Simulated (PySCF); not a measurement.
# GaBrCl2 (SMILES [Cl][Ga]([Cl])[Br]) at 6 levels

Aim: a comparison of 6 runs (HF/STO-3G, HF/3-21G, TPSSh/3-21G, r2SCAN/3-21G, B3LYP/6-31G*, PBE/cc-pVTZ) of GaBrCl2. 

The results are computed with PySCF 2.14.0.

## Step 1: The system as given

The species is GaBrCl2 (4 atoms), meant as a singlet with charge 0. As SMILES, `[Cl][Ga]([Cl])[Br]`. The shape is that of a PBE0-D4/def2-TZVP optimisation.

Bond lengths: Cl1–Ga2 2.115 Å, Ga2–Cl3 2.115 Å, Ga2–Br4 2.254 Å. Angles: Cl1–Ga2–Cl3 119.2°, Cl1–Ga2–Br4 120.4°, Cl3–Ga2–Br4 120.4°.

## Step 2: Energy and forces at HF/STO-3G (run 1)

input.py reads:

```python
from pyscf import gto

system = gto.M(
    atom='''
Cl     1.295400     0.319700     1.662100
Ga     0.025200    -0.037100     0.009600
Cl    -0.400600    -2.030300    -0.554000
Br    -0.864600     1.687400    -1.138000
''',
    charge=0,
    max_memory=1860,
    basis='sto-3g',
    verbose=3,
)

hf = system.RHF()
hf.conv_tol = 1e-10
hf.kernel()
if not hf.converged:
    hf = hf.newton().run(hf.mo_coeff, hf.mo_occ)

energy = hf.e_tot
print(f'total energy: {energy:.8f} hartree')
grad = hf.nuc_grad_method().kernel()
hf.analyze()
```

Started as:

```sh
$ OMP_NUM_THREADS=1 python input.py
```

Log:

```text
converged SCF energy = -5354.914842809
[... 12 lines left out ...]
MO #4   energy= -103.679659327158  occ= 2
[... 9 lines left out ...]
MO #14  energy= -10.3683000998808  occ= 2
[... 9 lines left out ...]
MO #24  energy= -6.91226518150803  occ= 2
[... 9 lines left out ...]
MO #34  energy= -1.03044560943625  occ= 2
[... 9 lines left out ...]
MO #44  energy= -0.435940460891392 occ= 2
[... 9 lines left out ...]
MO #54  energy= 0.39129899923747   occ= 0
[... 5 lines left out ...]
Dipole moment(X, Y, Z, Debye): -0.45151,  0.87495, -0.58206
```

It took 3 s on 1 thread of Arm Neoverse V2, shared host; peak memory 0.13 GiB.

## Step 3: Energy and forces at HF/3-21G (run 2)

job.py reads:

```python
import pyscf.grad
from pyscf import gto, scf

mol = gto.Mole()
mol.atom = 'Cl 1.295400 0.319700 1.662100; Ga 0.025200 -0.037100 0.009600; Cl -0.400600 -2.030300 -0.554000; Br -0.864600 1.687400 -1.138000'
mol.spin = 0
mol.verbose = 3
mol.basis = '3-21g'
mol.max_memory = 1860
mol.charge = 0
mol.build()

mf = scf.RHF(mol)
mf.conv_tol = 1e-10
mf.kernel()
if not mf.converged:
    mf = mf.newton().run(mf.mo_coeff, mf.mo_occ)

e_tot = mf.e_tot
print('E(%s) = %.9f' % ('HF', e_tot))
grad = mf.Gradients().kernel()
dip = mf.dip_moment()
pop, q = mf.mulliken_pop()
```

Started as:

```sh
$ OMP_NUM_THREADS=1 python job.py
```

Log:

```text
converged SCF energy = -5388.66621533037
[... 8 lines left out ...]
Dipole moment(X, Y, Z, Debye): -0.35476,  0.68754, -0.45724
[... 75 lines left out ...]
charge of    3Br =     -0.26621
```

It took 3.3 s on 1 thread of Arm Neoverse V2, shared host; peak memory 0.14 GiB.

Runs 3 to 4 aren't shown in full; the table further down has their settings and results.

## Step 4: Energy and gradient at B3LYP/6-31G(d) (Cartesian functions) (run 5)

input.py reads:

```python
from pyscf import gto, dft

mol = gto.Mole()
mol.atom = '''
Cl     1.295400     0.319700     1.662100
Ga     0.025200    -0.037100     0.009600
Cl    -0.400600    -2.030300    -0.554000
Br    -0.864600     1.687400    -1.138000
'''
mol.cart = True
mol.charge = 0
mol.basis = '6-31g*'
mol.spin = 0
mol.verbose = 3
mol.max_memory = 1860
mol.build()

mf = dft.RKS(mol, xc='b3lyp')
mf.grids.level = 5
mf.conv_tol = 1e-10
mf.kernel()
if not mf.converged:
    mf = mf.newton().run(mf.mo_coeff, mf.mo_occ)

energy = mf.e_tot
print('E = %.10f Eh' % energy)
grad = mf.nuc_grad_method().kernel()
dip = mf.dip_moment()
pop, q = mf.mulliken_pop()
```

Started as:

```sh
$ OMP_NUM_THREADS=1 python input.py
```

Log:

```text
converged SCF energy = -5419.0684802525
[... 8 lines left out ...]
Dipole moment(X, Y, Z, Debye): -0.17069,  0.33104, -0.21998
[... 113 lines left out ...]
charge of    3Br =     -0.05610
```

Wall time 44 s (1 thread of Arm Neoverse V2, shared host); peak memory 1.1 GiB.

## Step 5: Energy and forces at PBE/cc-pVTZ (run 6)

calc.py reads:

```python
# [Cl][Ga]([Cl])[Br]
import pyscf.grad
from pyscf import gto, dft

mol = gto.Mole()
mol.atom = [
    ('Cl', (1.295400, 0.319700, 1.662100)),
    ('Ga', (0.025200, -0.037100, 0.009600)),
    ('Cl', (-0.400600, -2.030300, -0.554000)),
    ('Br', (-0.864600, 1.687400, -1.138000)),
]
mol.basis = 'cc-pvtz'
mol.spin = 0
mol.verbose = 4
mol.max_memory = 1860
mol.build()

mf = dft.RKS(mol)
mf.xc = 'pbe'
mf.conv_tol = 1e-10
mf.grids.level = 5
mf.kernel()
if not mf.converged:
    mf = mf.newton().run(mf.mo_coeff, mf.mo_occ)

e_final = mf.e_tot
print('E(%s) = %.9f' % ('PBE', e_final))
grad = mf.Gradients().kernel()
mf.analyze()
```

Started as:

```sh
$ OMP_NUM_THREADS=1 python calc.py
```

Log:

```text
PySCF version 2.14.0

[... 112 lines left out ...]
MO #14  energy= -9.19744809716658  occ= 2
[... 27 lines left out ...]
MO #42  energy= -0.444853826822526 occ= 2
[... 27 lines left out ...]
MO #70  energy= 0.313308034813868  occ= 0
[... 27 lines left out ...]
MO #98  energy= 0.997496560913225  occ= 0
[... 27 lines left out ...]
MO #126 energy= 1.96989271212407   occ= 0
[... 27 lines left out ...]
MO #154 energy= 4.95082196405449   occ= 0
[... 161 lines left out ...]
Dipole moment(X, Y, Z, Debye): -0.13902,  0.26965, -0.17915
```

Run time: 1.8 min. Hardware: 1 thread of Arm Neoverse V2, shared host; peak memory 1.8 GiB.

## Step 6: All runs side by side

```
run                               level  integration grid  Cartesian functions   energy (Eh)  dipole moment (D)  HOMO energy (eV)  LUMO energy (eV)  wall time
  1                           HF/STO-3G                 –                   no  -5354.914843               1.14             -9.37              3.48        3 s
  2                            HF/3-21G                 –                   no  -5388.666215               0.90            -12.10              0.91      3.3 s
  3                         TPSSh/3-21G                 5                   no  -5393.173620               0.89             -8.40             -2.64       22 s
  4                        r2SCAN/3-21G                 5                   no  -5392.998642               0.94             -8.12             -2.90       23 s
  5  B3LYP/6-31G* (Cartesian functions)                 5                  yes  -5419.068480               0.43             -8.69             -2.48       44 s
  6                         PBE/cc-pVTZ                 5                   no  -5418.646348               0.35             -7.69             -2.98    1.8 min
```

## Step 7: Summary of results

| quantity | value |
| --- | --- |
| run 6: total energy | -5418.64635 Eh |
| run 6: dipole moment | 0.35 D |
| run 6: HOMO energy | -7.69 eV |
| run 6: LUMO energy | -2.98 eV |
| run 6: HOMO–LUMO gap | 4.70 eV |
| run 6: largest force on an atom | 0.373 eV/Å |

What this shows: The dipole moment (its size) runs from 0.35 D (PBE/cc-pVTZ) to 1.14 D (HF/STO-3G). The two ends differ in method and basis. The HOMO–LUMO gap runs from 4.70 eV (PBE/cc-pVTZ) to 13.01 eV (HF/3-21G). Totals of different functionals can't be ranked against each other. In run 1 the basis is minimal, so the values are rough. All runs together took 3.4 min, the longest 1.8 min.
